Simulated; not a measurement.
# BaH2: one candidate structure

Where does BaH2 go from the start given, random cell with space group Aem2 (No. 39)?

Program: an electronic-structure code. Level of theory: DFT PBE, scalar-relativistic, plane waves, PAW. These are calculated values, not measurements.

## 1. Starting point

The structure is orthorhombic, space group Aem2 (No. 39). The conventional cell has a = 4.194 Å, b = 6.190 Å, c = 9.088 Å, α = 90.00°, β = 90.00°, γ = 90.00°. Ba (site symmetry 2) is surrounded by 4 H at 2.55 to 2.56 Å. H (site symmetry 1) is surrounded by 3 H at 2.03 to 2.35 Å and 2 Ba at 2.55 to 2.56 Å.

Coordinates:

```
Ba H
1.0
     4.19351    0.00000    0.00000
     0.00000    3.09516    4.54401
     0.00000   -3.09516    4.54401
Ba H
2 4
Cartesian
  2.0968 0.0000 0.0051
  2.0968 0.0000 4.5491
  1.0484 0.5321 2.2720
  1.0484 -0.5321 6.8160
  3.1451 0.5321 6.8160
  3.1451 -0.5321 2.2720
```

## 2. A loose first relaxation

Contents of input.yaml:

```yaml
crystal:
  lattice:
    - [4.1935140533, 0.0, 0.0]
    - [0.0, 3.0951592254, 4.5440058874]
    - [0.0, -3.0951592254, 4.5440058874]
  atoms:
    - { symbol: Ba, position: [0.5, 0.0005642344, 0.0005642344] }
    - { symbol: Ba, position: [0.5, 0.5005642344, 0.5005642344] }
    - { symbol: H, position: [0.25, 0.3359563004, 0.1640436996] }
    - { symbol: H, position: [0.25, 0.6640436996, 0.8359563004] }
    - { symbol: H, position: [0.75, 0.8359563004, 0.6640436996] }
    - { symbol: H, position: [0.75, 0.1640436996, 0.3359563004] }
basis:
  ecutwfc: 420
kpoints:
  mp_grid: { grid: [4, 4, 4] }
hamiltonian:
  xc: pbe
scf:
  occupations: { method: gaussian, width: 0.1 }
  lower_state_search: "off"
output:
  forces: true
  stress: true
  eigenvalues: true
relax:
  adjacent_minimum: "off"
  f_tol: 0.04
  max_steps: 70
  cell: { stress_tol: 0.4 }
```

Launch:

```sh
$ dft run input.yaml --threads 1 --pin off --max-ram 2560MiB --backend cpu --events-out ev --progress --plain --runs-dir out
```

Log:

```text
Warning: RAYON_NUM_THREADS=1 ignored (pool sized by the plan → 1); use --threads N
Engine: dft, aarch64-unknown-linux-gnu
Pseudopotentials: kind: paw
Pseudopotential: Ba, paw, valence charge 10, recommended cutoff 420 eV (normal), Ba.paw
Pseudopotential: H, paw, valence charge 1, recommended cutoff 420 eV (normal), H.paw
Functional definition: PBE
  parameter kappa = 0.804
  parameter beta = 0.06672455060314922
  exchange = pbe_x(kappa = kappa, mu = beta*pi^2/3)
  correlation = pbe_c(beta = beta)
Crystal: 6 atoms, lattice volume = 117.959 Å³
Basis set: ecut = 420 eV, 2307 PW (Γ), exchange–correlation on 60×80×80 points (8 copies of the dense FFT grid, shifted against one another)
Bands: 18, of which v1, the nominal top of the filled ones, is band 12 counted from 1 (11 counted from 0)
Symmetry: 4 space group operations
Space group: Aem2 (ITA 39), of the structure as read, at distance tolerance 4.9e-5 Å
k-points: 21 of 64 (time reversal used)
Non-local potential: Ba, projectors of the file, l = 0: 3, l = 1: 2, l = 2: 2, l = 3: 2
Non-local potential: H, projectors of the file, l = 0: 2, l = 1: 1
PAW form: soft (Blöchl's): semilocal exchange-correlation on the pseudo side does not see the compensation charge
PAW one-centre angular grid: Ba, 194 points (default); XC on 64 Gauss nodes
PAW one-centre angular grid: H, 110 points (default); XC on 64 Gauss nodes
Initial density: superposition of atomic densities (neutral atoms: chi_scale 0, normalization atom), corrected by the library's trained network
Initial wavefunctions: pseudopotential atomic-orbital guess
Functional: x = pbe(κ = 0.804, μ = 0.2195149727645171), c = pbe(β = 0.06672455060314922)
SCF iter   1: F=—  HF=-11958.753092 eV  |F-HF|=—  |Δ(HF+E_count)|=         —  Δρ=5.52e-3  dr2=6.93e-2  ethr=1.77e-3  ⟨swp⟩=11.3  Hψ=2895  notcnv=0
preconditioner: auto → Kerker (q_TF=auto, 2.092 Å⁻¹)  [metal: Δε(μ)=0.047 eV  Ē_g=10.492 eV  σ=0.100 eV  W_gap=0.25  n_scr=22 (ndim 8)  ℏωp=14.7 eV  f_vac=0.000  D(μ)=4.74/eV (n_scr^D=34)]
SCF iter   2: F=—  HF=-11958.745658 eV  |F-HF|=—  |Δ(HF+E_count)|=   7.43e-3  Δρ=3.34e-3  dr2=2.97e-2  ethr=2.89e-4  ⟨swp⟩=1.0  Hψ=546  notcnv=0
SCF iter   3: F=—  HF=-11958.741390 eV  |F-HF|=—  |Δ(HF+E_count)|=   4.27e-3  Δρ=8.77e-4  dr2=2.35e-3  ethr=1.24e-4  ⟨swp⟩=2.2  Hψ=604  notcnv=0
SCF iter   4: F=—  HF=-11958.741426 eV  |F-HF|=—  |Δ(HF+E_count)|=   3.61e-5  Δρ=4.04e-4  dr2=3.21e-4  ethr=9.81e-6  ⟨swp⟩=1.9  Hψ=440  notcnv=0
SCF iter   5: F=—  HF=-11958.741574 eV  |F-HF|=—  |Δ(HF+E_count)|=   1.48e-4  Δρ=9.96e-5  dr2=1.52e-5  ethr=1.34e-6  ⟨swp⟩=2.0  Hψ=534  notcnv=0
SCF iter   6: F=—  HF=-11958.741587 eV  |F-HF|=—  |Δ(HF+E_count)|=   1.27e-5  Δρ=1.71e-5  dr2=6.89e-7  ethr=6.35e-8  ⟨swp⟩=2.2  Hψ=586  notcnv=0  defer=2
SCF iter   7: F=-11958.741588 eV  HF=-11958.741588 eV  |F-HF|=1.08e-7  |Δ(HF+E_count)|=   6.04e-7  Δρ=6.56e-6  dr2=9.91e-8  ethr=4.17e-10  ⟨swp⟩=9.7  Hψ=2297  notcnv=0
SCF 1 converged in 7 iterations: F = -11958.741588 eV  dr2 = 9.91e-8
relax step   1: F+E_penalty+E_count = -11958.74158773 eV  Δ(F+E_penalty+E_count) = +0.000e0 eV  max|allowed force component| = 2.314e-2 eV/Å  Δτ_max = 0.0000 Å  P = +1.821 GPa  Ω = 117.959 Å³  (7 SCF iters, dr2 threshold 1.00e-7 eV, accepted)
[... from here on, the SCF cycles and remarks between the steps are left out ...]
relax step   2: F+E_penalty+E_count = -11959.31819395 eV  Δ(F+E_penalty+E_count) = -5.766e-1 eV  max|allowed force component| = 5.642e-2 eV/Å  Δτ_max = 0.0130 Å  P = +2.218 GPa  Ω = 119.921 Å³  energy of the carried Pulay correction = -8.245e-4 eV  (7 SCF iters, dr2 threshold 6.00e-7 eV, accepted)
relax step   3: F+E_penalty+E_count = -11959.81804591 eV  Δ(F+E_penalty+E_count) = -4.999e-1 eV  max|allowed force component| = 1.393e-1 eV/Å  Δτ_max = 0.0148 Å  P = +2.374 GPa  Ω = 122.946 Å³  energy of the carried Pulay correction = -2.001e-3 eV  (9 SCF iters, dr2 threshold 6.00e-7 eV, accepted)
relax step   4: F+E_penalty+E_count = -11960.37316865 eV  Δ(F+E_penalty+E_count) = -5.551e-1 eV  max|allowed force component| = 1.572e-1 eV/Å  Δτ_max = 0.0337 Å  P = +2.760 GPa  Ω = 125.745 Å³  energy of the carried Pulay correction = -3.102e-3 eV  (8 SCF iters, dr2 threshold 6.00e-7 eV, accepted)
relax step   5: F+E_penalty+E_count = -11960.86544895 eV  Δ(F+E_penalty+E_count) = -4.923e-1 eV  max|allowed force component| = 1.214e-1 eV/Å  Δτ_max = 0.0329 Å  P = +2.839 GPa  Ω = 129.283 Å³  energy of the carried Pulay correction = -4.416e-3 eV  (6 SCF iters, dr2 threshold 6.00e-7 eV, accepted)
relax step   6: F+E_penalty+E_count = -11961.28401398 eV  Δ(F+E_penalty+E_count) = -4.186e-1 eV  max|allowed force component| = 1.034e-1 eV/Å  Δτ_max = 0.0362 Å  P = +2.771 GPa  Ω = 132.731 Å³  energy of the carried Pulay correction = -5.663e-3 eV  (6 SCF iters, dr2 threshold 6.00e-7 eV, accepted)
relax step   7: F+E_penalty+E_count = -11961.59754885 eV  Δ(F+E_penalty+E_count) = -3.135e-1 eV  max|allowed force component| = 9.453e-2 eV/Å  Δτ_max = 0.0988 Å  P = +1.188 GPa  Ω = 136.398 Å³  energy of the carried Pulay correction = -6.914e-3 eV  (8 SCF iters, dr2 threshold 6.00e-7 eV, accepted)
relax step   8: F+E_penalty+E_count = -11961.89646738 eV  Δ(F+E_penalty+E_count) = -2.989e-1 eV  max|allowed force component| = 2.987e-2 eV/Å  Δτ_max = 0.0087 Å  P = +1.310 GPa  Ω = 138.033 Å³  energy of the carried Pulay correction = -7.550e-3 eV  (6 SCF iters, dr2 threshold 6.00e-7 eV, accepted)
relax step   9: F+E_penalty+E_count = -11962.13446761 eV  Δ(F+E_penalty+E_count) = -2.380e-1 eV  max|allowed force component| = 6.747e-2 eV/Å  Δτ_max = 0.0297 Å  P = +1.040 GPa  Ω = 138.578 Å³  energy of the carried Pulay correction = -7.852e-3 eV  (5 SCF iters, dr2 threshold 6.00e-7 eV, accepted)
relax step  10: F+E_penalty+E_count = -11962.38191121 eV  Δ(F+E_penalty+E_count) = -2.474e-1 eV  max|allowed force component| = 1.212e-1 eV/Å  Δτ_max = 0.1155 Å  P = +0.788 GPa  Ω = 131.282 Å³  energy of the carried Pulay correction = -5.709e-3 eV  (6 SCF iters, dr2 threshold 6.00e-7 eV, accepted)
relax step  11: F+E_penalty+E_count = -11962.58881056 eV  Δ(F+E_penalty+E_count) = -2.069e-1 eV  max|allowed force component| = 1.747e-1 eV/Å  Δτ_max = 0.0715 Å  P = +0.309 GPa  Ω = 129.457 Å³  energy of the carried Pulay correction = -5.254e-3 eV  (6 SCF iters, dr2 threshold 6.00e-7 eV, accepted)
relax step  12: F+E_penalty+E_count = -11962.79819935 eV  Δ(F+E_penalty+E_count) = -2.094e-1 eV  max|allowed force component| = 1.612e-1 eV/Å  Δτ_max = 0.1963 Å  P = +0.274 GPa  Ω = 121.806 Å³  energy of the carried Pulay correction = -2.784e-3 eV  (7 SCF iters, dr2 threshold 6.00e-7 eV, accepted)
relax step  13: F+E_penalty+E_count = -11962.94064211 eV  Δ(F+E_penalty+E_count) = -1.424e-1 eV  max|allowed force component| = 2.015e-1 eV/Å  Δτ_max = 0.1237 Å  P = +0.536 GPa  Ω = 116.170 Å³  energy of the carried Pulay correction = -8.697e-4 eV  (6 SCF iters, dr2 threshold 6.00e-7 eV, accepted)
relax step  14: F+E_penalty+E_count = -11963.02345574 eV  Δ(F+E_penalty+E_count) = -8.281e-2 eV  max|allowed force component| = 6.848e-2 eV/Å  Δτ_max = 0.1950 Å  P = -0.832 GPa  Ω = 118.152 Å³  energy of the carried Pulay correction = -1.618e-3 eV  (6 SCF iters, dr2 threshold 6.00e-7 eV, accepted)
relax step  15: F+E_penalty+E_count = -11962.99069983 eV  Δ(F+E_penalty+E_count) = +3.276e-2 eV  max|allowed force component| = 1.266e-1 eV/Å  Δτ_max = 0.1942 Å  P = +2.556 GPa  Ω = 108.689 Å³  energy of the carried Pulay correction = +1.825e-3 eV  (6 SCF iters, dr2 threshold 6.00e-7 eV, rejected (line search))
relax step  16: F+E_penalty+E_count = -11963.05666063 eV  Δ(F+E_penalty+E_count) = -3.320e-2 eV  max|allowed force component| = 2.940e-2 eV/Å  Δτ_max = 0.0948 Å  P = -0.149 GPa  Ω = 115.534 Å³  energy of the carried Pulay correction = -7.135e-4 eV  (7 SCF iters, accepted)
relax step  17: F+E_penalty+E_count = -11963.06008900 eV  Δ(F+E_penalty+E_count) = -3.428e-3 eV  max|allowed force component| = 1.632e-3 eV/Å  Δτ_max = 0.0703 Å  P = +0.188 GPa  Ω = 114.527 Å³  energy of the carried Pulay correction = -3.616e-4 eV  (7 SCF iters, accepted)
relax step  18: F+E_penalty+E_count = -11963.06100306 eV  Δ(F+E_penalty+E_count) = -9.141e-4 eV  max|allowed force component| = 4.229e-4 eV/Å  Δτ_max = 0.0022 Å  P = -0.003 GPa  Ω = 115.014 Å³  energy of the carried Pulay correction = -5.300e-4 eV  (4 SCF iters, dr2 threshold 6.00e-7 eV, accepted)
relax step  19: F+E_penalty+E_count = -11963.39298090 eV  Δ(F+E_penalty+E_count) = -3.320e-1 eV  max|allowed force component| = 1.594e-2 eV/Å  Δτ_max = 0.0000 Å  P = +1.563 GPa  Ω = 115.014 Å³  stress off target by 4.53e0 GPa  SCF on the basis re-selected at this cell (its energy is not comparable with the rows above)  (6 SCF iters)
relax step  20: F+E_penalty+E_count = -11963.48338978 eV  Δ(F+E_penalty+E_count) = -9.041e-2 eV  max|allowed force component| = 1.561e-2 eV/Å  Δτ_max = 0.0128 Å  P = +1.163 GPa  Ω = 119.063 Å³  energy of the carried Pulay correction = -1.585e-3 eV  (5 SCF iters, dr2 threshold 6.00e-7 eV, accepted)
relax step  21: F+E_penalty+E_count = -11963.54882223 eV  Δ(F+E_penalty+E_count) = -6.543e-2 eV  max|allowed force component| = 7.570e-3 eV/Å  Δτ_max = 0.0187 Å  P = +0.864 GPa  Ω = 123.199 Å³  energy of the carried Pulay correction = -3.151e-3 eV  (5 SCF iters, dr2 threshold 6.00e-7 eV, accepted)
relax step  22: F+E_penalty+E_count = -11963.59471587 eV  Δ(F+E_penalty+E_count) = -4.589e-2 eV  max|allowed force component| = 4.179e-3 eV/Å  Δτ_max = 0.0129 Å  P = +0.608 GPa  Ω = 127.175 Å³  energy of the carried Pulay correction = -4.615e-3 eV  (5 SCF iters, dr2 threshold 6.00e-7 eV, accepted)
relax step  23: F+E_penalty+E_count = -11963.62568714 eV  Δ(F+E_penalty+E_count) = -3.097e-2 eV  max|allowed force component| = 4.308e-4 eV/Å  Δτ_max = 0.0165 Å  P = +0.410 GPa  Ω = 131.225 Å³  energy of the carried Pulay correction = -6.062e-3 eV  (5 SCF iters, dr2 threshold 6.00e-7 eV, accepted)
relax step  24: F+E_penalty+E_count = -11963.64507634 eV  Δ(F+E_penalty+E_count) = -1.939e-2 eV  max|allowed force component| = 3.248e-4 eV/Å  Δτ_max = 0.0159 Å  P = +0.243 GPa  Ω = 135.255 Å³  energy of the carried Pulay correction = -7.460e-3 eV  (5 SCF iters, dr2 threshold 6.00e-7 eV, accepted)
relax step  25: F+E_penalty+E_count = -11963.65497092 eV  Δ(F+E_penalty+E_count) = -9.895e-3 eV  max|allowed force component| = 3.123e-4 eV/Å  Δτ_max = 0.0159 Å  P = +0.027 GPa  Ω = 139.613 Å³  energy of the carried Pulay correction = -8.920e-3 eV  (5 SCF iters, dr2 threshold 6.00e-7 eV, accepted)
relax step  26: F+E_penalty+E_count = -11963.65680809 eV  Δ(F+E_penalty+E_count) = -1.837e-3 eV  max|allowed force component| = 2.861e-3 eV/Å  Δτ_max = 0.0141 Å  P = +0.208 GPa  Ω = 142.041 Å³  energy of the carried Pulay correction = -9.765e-3 eV  (6 SCF iters, accepted)
relax step  27: F+E_penalty+E_count = -11963.69089292 eV  Δ(F+E_penalty+E_count) = -3.408e-2 eV  max|allowed force component| = 1.587e-3 eV/Å  Δτ_max = 0.0000 Å  P = +0.393 GPa  Ω = 142.041 Å³  stress off target by 4.20e-1 GPa  SCF on the basis re-selected at this cell (its energy is not comparable with the rows above)  (5 SCF iters)
relax step  28: F+E_penalty+E_count = -11963.69919546 eV  Δ(F+E_penalty+E_count) = -8.303e-3 eV  max|allowed force component| = 8.000e-3 eV/Å  Δτ_max = 0.0171 Å  P = +0.148 GPa  Ω = 147.015 Å³  energy of the carried Pulay correction = -1.696e-3 eV  (5 SCF iters, dr2 threshold 4.41e-7 eV, accepted)
relax step  29: F+E_penalty+E_count = -11963.70328119 eV  Δ(F+E_penalty+E_count) = -4.086e-3 eV  max|allowed force component| = 6.722e-4 eV/Å  Δτ_max = 0.0126 Å  P = +0.079 GPa  Ω = 150.905 Å³  energy of the carried Pulay correction = -3.221e-3 eV  (6 SCF iters, accepted)
relax step  30: F+E_penalty+E_count = -11963.70685385 eV  Δ(F+E_penalty+E_count) = -3.573e-3 eV  max|allowed force component| = 1.004e-3 eV/Å  Δτ_max = 0.0000 Å  P = +0.080 GPa  Ω = 150.905 Å³  stress off target by 2.05e-1 GPa  SCF on the basis re-selected at this cell (its energy is not comparable with the rows above)  (5 SCF iters)
basis re-selected at this cell: Δ(F+E_penalty+E_count) = -3.573e-3 eV, ΔP = +0.000 GPa vs the last step (what re-selecting the basis moved, of the pressure what is left beyond the Pulay correction that the steps carried, after the strain that the cell walked since its last selection, with what the two solves' SCF thresholds leave and, on support functions, any second-order correction that the steps lacked; it is no measure of the basis error at this ecutwfc). This SCF's stress stands 2.05e-1 GPa from its target on what of the cell is left free (relax.cell.stress_tol is 4.00e-1 GPa) and its largest allowed force component is 1.00e-3 eV/Å (relax.f_tol is 4.00e-2 eV/Å): within both
SCF converged after 5 iterations
Free energy (F): -11963.706854 eV
Harris-Foulkes:  -11963.706854 eV  (|F-HF|=1.35e-9)
Internal energy: -11963.706854 eV  (E = F + TS)
E sigma→0 (E₀):  -11963.706854 eV
Fermi energy:    3.676996 eV
--- Per-component energies (eV) ---
  E_band       = -204.309553
  E_kinetic    = 390.560756
  E_local      = -1171.936050  (includes V_loc(G=0)·N_el)
  E_nonlocal   = 119.214914
  E_hartree    = 425.122332
  E_xc         = -372.845331
  E_vxc        = -318.606500  (∫ρ·V_xc dr)
  E_paw        = -10453.473820  (= ΣΔE_a)
  E_vpaw       = -73.783128  (= ΣTr[D̂ρ^β])
  E_aug_tail   = -0.004434  (compensation charges beyond the density's cutoff)
  E_ewald      = -900.345221
  E_smearing   = -0.000000  (= −TS)
  E_closure    = 0.000000  (closes the sum)
  Σ components = -11963.706854   (vs F -11963.706854, Δ=0.00e0)
--- Forces (eV/Å), atoms counted from 1 ---
  atom   1  Ba     0.00000000     0.00000000    -0.00000065
  atom   2  Ba     0.00000000    -0.00000000    -0.00000065
  atom   3  H     -0.00000522    -0.00100357     0.00000034
  atom   4  H     -0.00000522     0.00100357     0.00000034
  atom   5  H      0.00000522    -0.00100357     0.00000034
  atom   6  H      0.00000522     0.00100357     0.00000034
  max |Σ_I F_I| component: 5.26e-8 eV/Å
--- Stress (GPa, compression-positive) ---
       -0.029515       0.000000       0.000000
        0.000000       0.204520       0.000000
        0.000000       0.000000       0.064402
  P = ⅓ Tr σ = 0.0798 GPa (0.798 kbar)
--- Band table (eV; the first three rows and the last of 21) ---
  k-point 0: bands = ["-24.6526", "-24.4299", "-10.8197", "-9.8709", "-9.5685", "-8.9440", "-8.9439", "-8.7487", "-0.5662", "1.1281", "1.8606", "2.6070", "4.4137", "4.5383", "4.7851", "7.3983", "7.5875", "8.0475"]
  k-point 1: bands = ["-24.6212", "-24.4638", "-10.5860", "-9.8294", "-9.6158", "-9.2732", "-8.9161", "-8.7781", "-0.2212", "1.2853", "1.4684", "2.3555", "4.6907", "4.9676", "5.0926", "6.8065", "7.8774", "8.1328"]
  k-point 2: bands = ["-24.5437", "-24.5437", "-9.9751", "-9.9751", "-9.7255", "-9.7255", "-8.8479", "-8.8479", "0.5675", "0.5675", "1.8248", "1.8248", "5.1600", "5.1600", "5.9602", "5.9602", "8.2378", "8.2378"]
  k-point 20: bands = ["-24.4315", "-24.2220", "-10.8118", "-10.4209", "-10.4108", "-9.5699", "-9.3331", "-8.7502", "-0.4680", "1.1268", "1.8611", "2.9467", "4.7788", "5.5575", "5.5648", "7.3939", "7.6014", "7.9768"]
--- Relaxed structure (27 steps of the walk, 26 accepted, 3 SCFs on fresh bases) ---
  F+E_penalty+E_count = -11963.70685385 eV   max|allowed force component| = 1.004e-3 eV/Å   (the final SCF, on the basis selected at the relaxed cell)
  cell:  # Å, volume = 150.9053 Å³
    - [3.4999135258376612, 0.0, 0.0]
    - [0.0, 6.1638086383973, 3.4975821789602297]
    - [0.0, -6.1638086383973, 3.4975821789602297]
  atoms:
    - { symbol: Ba, position: [0.5, 0.00018812283199705964, 0.0001881228319970597] }
    - { symbol: Ba, position: [0.5, 0.5001881228319972, 0.5001881228319972] }
    - { symbol: H, position: [2.912919196472487e-6, 0.3441252901554983, 0.15625082141250454] }
    - { symbol: H, position: [2.9129191964691778e-6, 0.6562508214125045, 0.8441252901554983] }
    - { symbol: H, position: [0.9999970870808033, 0.8441252901554983, 0.6562508214125045] }
    - { symbol: H, position: [0.9999970870808033, 0.15625082141250454, 0.3441252901554983] }
```

Run time: 3 min. Hardware: 1 thread of Arm Neoverse V1, shared host; peak memory 0.35 GiB.

Relaxation path:

```csv
step,E - E(step 1) (eV/cell),largest force component (eV/Å),pressure (GPa),volume (Å³)
1,0.0000,0.0231,1.82,117.96
2,-0.5766,0.0564,2.22,119.92
3,-1.0765,0.1393,2.37,122.95
4,-1.6316,0.1572,2.76,125.75
5,-2.1239,0.1214,2.84,129.28
6,-2.5424,0.1034,2.77,132.73
7,-2.8560,0.0945,1.19,136.40
8,-3.1549,0.0299,1.31,138.03
9,-3.3929,0.0675,1.04,138.58
10,-3.6403,0.1212,0.79,131.28
11,-3.8472,0.1747,0.31,129.46
12,-4.0566,0.1612,0.27,121.81
13,-4.1991,0.2015,0.54,116.17
14,-4.2819,0.0685,-0.83,118.15
15,-4.2491,0.1266,2.56,108.69
16,-4.3151,0.0294,-0.15,115.53
17,-4.3185,0.0016,0.19,114.53
18,-4.3194,0.0004,0.00,115.01
19,-4.6514,0.0159,1.56,115.01
20,-4.7418,0.0156,1.16,119.06
21,-4.8072,0.0076,0.86,123.20
22,-4.8531,0.0042,0.61,127.18
23,-4.8841,0.0004,0.41,131.23
24,-4.9035,0.0003,0.24,135.26
25,-4.9134,0.0003,0.03,139.61
26,-4.9152,0.0029,0.21,142.04
27,-4.9493,0.0016,0.39,142.04
28,-4.9576,0.0080,0.15,147.02
29,-4.9617,0.0007,0.08,150.91
30,-4.9653,0.0010,0.08,150.91
```

Step 1 is the start. Steps 19, 27, 30 each repeat the geometry before them on a plane-wave basis chosen anew, so the energy can jump there without any move. Step 15 was tried and not accepted.

Lengths and angles in the start's conventional setting:

|  | before | after | change |
| --- | --- | --- | --- |
| a (Å) | 4.194 | 3.500 | -16.5 % |
| b (Å) | 6.190 | 12.328 | +99.1 % |
| c (Å) | 9.088 | 6.995 | -23.0 % |
| volume (Å³/atom) | 19.66 | 25.15 | +27.9 % |
| shortest distance (Å) | 2.031 | 2.316 | +14.0 % |
| space group (0.01 Å) | Aem2 | P4/mmm | changed |

## 3. Rough relaxation on the coarse mesh

Contents of input.yaml:

```yaml
crystal:
  lattice:
    - [3.4987478524, 0.0, 0.0]
    - [0.0, 3.4987478524, 0.0]
    - [0.0, 0.0, 6.1638086384]
  atoms:
    - { symbol: Ba, position: [0.0, 0.0, 0.0] }
    - { symbol: H, position: [0.5, 0.5, 0.1878744687] }
    - { symbol: H, position: [0.5, 0.5, 0.8121255313] }
basis:
  ecutwfc: 420
kpoints:
  mp_grid: { grid: [6, 6, 4] }
hamiltonian:
  xc: pbe
scf:
  occupations: { method: gaussian, width: 0.1 }
  lower_state_search: "off"
output:
  forces: true
  stress: true
  eigenvalues: true
relax:
  adjacent_minimum: "off"
  f_tol: 0.04
  max_steps: 70
  cell: { stress_tol: 0.4 }
```

Launch:

```sh
$ dft run input.yaml --threads 1 --pin off --max-ram 2560MiB --backend cpu --events-out ev --progress --plain --runs-dir out
```

Log, cut to the lines that bear on the results:

```text
Warning: RAYON_NUM_THREADS=1 ignored (pool sized by the plan → 1); use --threads N
[...]
[... 4 set-up lines as earlier in the session ...]
[...]
Crystal: 3 atoms, lattice volume = 75.453 Å³
[...]
--- Relaxed structure (1 steps of the walk, 1 accepted, 1 SCFs on fresh bases) ---
  F+E_penalty+E_count = -5981.85442425 eV   max|allowed force component| = 1.459e-3 eV/Å   (the final SCF, on the basis selected at the relaxed cell)
  cell:  # Å, volume = 75.4526 Å³
    - [3.4987478524, 0.0, 0.0]
    - [0.0, 3.4987478524, 0.0]
    - [0.0, 0.0, 6.1638086384]
  atoms:
    - { symbol: Ba, position: [0.0, 0.0, 0.0] }
    - { symbol: H, position: [0.5, 0.5, 0.1878744687] }
    - { symbol: H, position: [0.5, 0.5, 0.8121255313] }
```

Run time: 3.9 s. Hardware: 1 thread of Arm Neoverse V1, shared host; peak memory 0.32 GiB.

Relaxation path:

```csv
step,E - E(step 1) (eV/cell),largest force component (eV/Å),pressure (GPa),volume (Å³)
1,0.0000,0.0015,0.09,75.45
2,0.0000,0.0015,0.09,75.45
```

Step 1 is the start. Step 2 repeats the geometry before it on a plane-wave basis chosen anew for that cell, so its energy need not be comparable with the rows above.

|  | before | after | change |
| --- | --- | --- | --- |
| a (Å) | 3.499 | 3.499 | 0.0 % |
| b (Å) | 3.499 | 3.499 | 0.0 % |
| c (Å) | 6.164 | 6.164 | 0.0 % |
| volume (Å³/atom) | 25.15 | 25.15 | 0.0 % |
| shortest distance (Å) | 2.316 | 2.316 | 0.0 % |
| space group (0.01 Å) | P4/mmm | P4/mmm | same |

Forces and stress were held to the start's 16 operations: a distortion of lower symmetry was not tested.

(Part 1 of 3 ends here.)
